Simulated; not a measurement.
# PbW: what a guessed cell relaxes into, part 2 of 2

The task: take a trial cell of PbW to zero force and stress.

DFT PBE, scalar-relativistic, plane waves, PAW. The steps go on from the part before.

## 4. Final relaxation

The end of the coarse run is made exact in the group found at a tolerance of 0.06 Å and reduced to its primitive cell.

File input.yaml:

```yaml
crystal:
  lattice:
    - [3.4175877941, 0.0, 0.0]
    - [0.0, 3.4175877941, 0.0]
    - [0.0, 0.0, 3.4175877941]
  atoms:
    - { symbol: Pb, position: [0.0, 0.0, 0.0] }
    - { symbol: W, position: [0.5, 0.5, 0.5] }
basis:
  ecutwfc: 420
kpoints:
  mp_grid: { grid: [16, 16, 16] }
hamiltonian:
  xc: pbe
scf:
  occupations: { method: gaussian, width: 0.1 }
output:
  forces: true
  stress: true
  eigenvalues: true
relax:
  adjacent_minimum: "off"
  f_tol: 0.01
  max_steps: 80
  cell: { stress_tol: 0.05 }
```

Command:

```sh
$ dft run input.yaml --threads 1 --pin off --max-ram 2560MiB --backend cpu --events-out ev --progress --plain --runs-dir out
```

The log of the run (excerpt; [...] marks lines left out):

```text
Warning: RAYON_NUM_THREADS=1 ignored (pool sized by the plan → 1); use --threads N
[...]
Pseudopotentials: kind: paw
Pseudopotential: Pb, paw, valence charge 14, recommended cutoff 420 eV (normal), Pb.paw
Pseudopotential: W, paw, valence charge 14, recommended cutoff 420 eV (normal), W.paw
Functional definition: PBE
[...]
Crystal: 2 atoms, lattice volume = 39.917 Å³
Basis set: ecut = 420 eV, 751 PW (Γ), exchange–correlation on 48×48×48 points (8 copies of the dense FFT grid, shifted against one another)
Bands: 18, of which v1, the nominal top of the filled ones, is band 14 counted from 1 (13 counted from 0)
Symmetry: 48 space group operations
Space group: Pm-3m (ITA 221), of the structure as read, at distance tolerance 3.4e-5 Å
k-points: 165 of 4096
[...]
SCF iter   1: F=—  HF=-22288.566011 eV  |F-HF|=—  |Δ(HF+E_count)|=         —  Δρ=7.73e-3  dr2=2.97e-2  ethr=1.77e-3  ⟨swp⟩=5.7  Hψ=15386  notcnv=0
[...]
--- Stress (GPa, compression-positive) ---
       -0.004299      -0.000000       0.000000
       -0.000000      -0.004299      -0.000000
        0.000000      -0.000000      -0.004299
  P = ⅓ Tr σ = -0.0043 GPa (-0.043 kbar)
--- Band table (eV; the first three rows and the last of 165) ---
  k-point 0: bands = ["-56.4093", "-20.6073", "-20.6073", "-20.6073", "0.6820", "0.6820", "1.0209", "1.0209", "1.0209", "5.3204", "15.4298", "15.4298", "18.7139", "18.7139", "18.7139", "20.0958", "20.0958", "20.0958"]
[...]
--- Relaxed structure (3 steps of the walk, 2 accepted, 1 SCFs on fresh bases) ---
  F+E_penalty+E_count = -22288.56052778 eV   max|allowed force component| = 3.747e-30 eV/Å   (the final SCF, on the basis selected at the relaxed cell)
  cell:  # Å, volume = 39.8119 Å³
    - [3.4145816827966837, 4.012354050806741e-35, 1.6049416203226965e-35]
    - [4.012354050806741e-35, 3.4145816827966837, 0.0]
    - [0.0, 0.0, 3.4145816827966837]
  atoms:
    - { symbol: Pb, position: [-2.4558824623131044e-47, 2.349104963951665e-47, -3.2033249508431794e-48] }
    - { symbol: W, position: [0.5, 0.5, 0.5] }
```

It took 21 s on 1 thread of Arm Neoverse V2, shared host; peak memory 0.4 GiB.

Relaxation path:

| step | E - E(step 1) (eV/cell) | largest force component (eV/Å) | pressure (GPa) | volume (Å³) |
| --- | --- | --- | --- | --- |
| 1 | 0.0000 | 0.0000 | -0.38 | 39.92 |
| 2 | 0.0004 | 0.0000 | 0.84 | 39.58 |
| 3 | -0.0001 | 0.0000 | 0.00 | 39.81 |
| 4 | -0.0001 | 0.0000 | 0.00 | 39.81 |

Step 1 is the start. Step 4 repeats the geometry before it on a plane-wave basis chosen anew for that cell, so its energy need not be comparable with the rows above. Step 2 was tried and not accepted.

|  | before | after | change |
| --- | --- | --- | --- |
| a (Å) | 3.418 | 3.415 | -0.1 % |
| b (Å) | 3.418 | 3.415 | -0.1 % |
| c (Å) | 3.418 | 3.415 | -0.1 % |
| volume (Å³/atom) | 19.96 | 19.91 | -0.3 % |
| shortest distance (Å) | 2.960 | 2.957 | -0.1 % |
| space group (0.01 Å) | Pm-3m | Pm-3m | same |

Forces and stress were held to the start's 48 operations: a distortion of lower symmetry was not tested.

## 5. Changed: xc pbesol, ecutwfc left out

File input.yaml:

```yaml
crystal:
  lattice:
    - [3.4145816828, 0.0, 0.0]
    - [0.0, 3.4145816828, 0.0]
    - [0.0, 0.0, 3.4145816828]
  atoms:
    - { symbol: Pb, position: [0.0, 0.0, 0.0] }
    - { symbol: W, position: [0.5, 0.5, 0.5] }
kpoints:
  mp_grid: { grid: [16, 16, 16] }
hamiltonian:
  xc: pbesol
scf:
  occupations: { method: gaussian, width: 0.1 }
output:
  forces: true
  eigenvalues: true
  stress: true
```

Command:

```sh
$ dft run input.yaml --threads 1 --pin off --max-ram 2560MiB --backend cpu --events-out ev --progress --plain --runs-dir out
```

The log of the run (excerpt; [...] marks lines left out):

```text
Warning: RAYON_NUM_THREADS=1 ignored (pool sized by the plan → 1); use --threads N
[...]
Pseudopotentials: kind: paw
Pseudopotential: Pb, paw, valence charge 14, recommended cutoff 420 eV (normal), Pb.paw
Pseudopotential: W, paw, valence charge 14, recommended cutoff 420 eV (normal), W.paw
Functional definition: PBEsol
[...]
Crystal: 2 atoms, lattice volume = 39.812 Å³
Basis set: ecut = 420 eV, 751 PW (Γ), exchange–correlation on 48×48×48 points (8 copies of the dense FFT grid, shifted against one another)
Bands: 18, of which v1, the nominal top of the filled ones, is band 14 counted from 1 (13 counted from 0)
Symmetry: 48 space group operations
Space group: Pm-3m (ITA 221), of the structure as read, at distance tolerance 3.4e-5 Å
k-points: 165 of 4096
[...]
SCF iter   1: F=—  HF=-22008.963264 eV  |F-HF|=—  |Δ(HF+E_count)|=         —  Δρ=9.17e-3  dr2=4.24e-2  ethr=1.77e-3  ⟨swp⟩=5.8  Hψ=15500  notcnv=0
[...]
SCF iter   6: F=-22008.953151 eV  HF=-22008.953151 eV  |F-HF|=6.12e-9  |Δ(HF+E_count)|=   7.90e-8  Δρ=1.09e-5  dr2=1.76e-8  ethr=3.57e-10  ⟨swp⟩=7.8  Hψ=14798  notcnv=0
[...]
SCF converged after 6 iterations
Free energy (F): -22008.953151 eV
[...]
E sigma→0 (E₀):  -22008.947633 eV
Entropy (-TS):   -0.011034 eV (-5.517 meV/atom)
Fermi energy:    17.549602 eV
[...]
--- Forces (eV/Å), atoms counted from 1 ---
  atom   1  Pb    -0.00000000     0.00000000    -0.00000000
  atom   2  W      0.00000000     0.00000000     0.00000000
[...]
--- Stress (GPa, compression-positive) ---
       -6.041493       0.000000       0.000000
        0.000000      -6.041493       0.000000
        0.000000       0.000000      -6.041493
  P = ⅓ Tr σ = -6.0415 GPa (-60.415 kbar)
--- Band table (eV; the first three rows and the last of 165) ---
  k-point 0: bands = ["-56.5805", "-20.7609", "-20.7609", "-20.7609", "0.5721", "0.5721", "0.9143", "0.9143", "0.9143", "5.1182", "15.2570", "15.2570", "18.5285", "18.5285", "18.5285", "19.8992", "19.8992", "19.8992"]
[...]
```

Run time: 4.4 s. Hardware: 1 thread of Arm Neoverse V2, shared host; peak memory 0.38 GiB.

```
    run     ending   energy change  pressure (GPa)  gap (eV)  force (eV/Å)  cycles   time
 step 4  converged               -             0.0      0.00          0.00       -   21 s
variant  converged  not comparable            -6.0      0.00          0.00       6  4.4 s
```

After a change of functional the difference of the totals has no physical meaning; the pressure goes from 0.0 to -6.0 GPa. At this fixed cell a lower pressure means that this functional prefers a smaller volume than the reference.

## 6. Summary of results

This closing draws on all 2 parts. Changes of volume or cell count from the first structure of part 1.

| quantity | value |
| --- | --- |
| symmetry at the end (tolerance 0.05 Å) | space group Pm-3m (No. 221) |
| conventional cell | a = 3.415 Å, b = 3.415 Å, c = 3.415 Å, α = 90.00°, β = 90.00°, γ = 90.00° |
| volume | 19.91 Å³/atom |
| energy over the elements | +1.34 eV/atom |
| gap on the mesh | none (metal) |

The space group Pm-3m (No. 221) is kept, and the volume per atom shrinks by 12.4 % from the first guess. The formation energy is positive, so the separate elements lie lower. No finished test with a distortion of lower symmetry is shown, so the end may be a saddle point. The runs treat Pb, W without spin-orbit coupling.
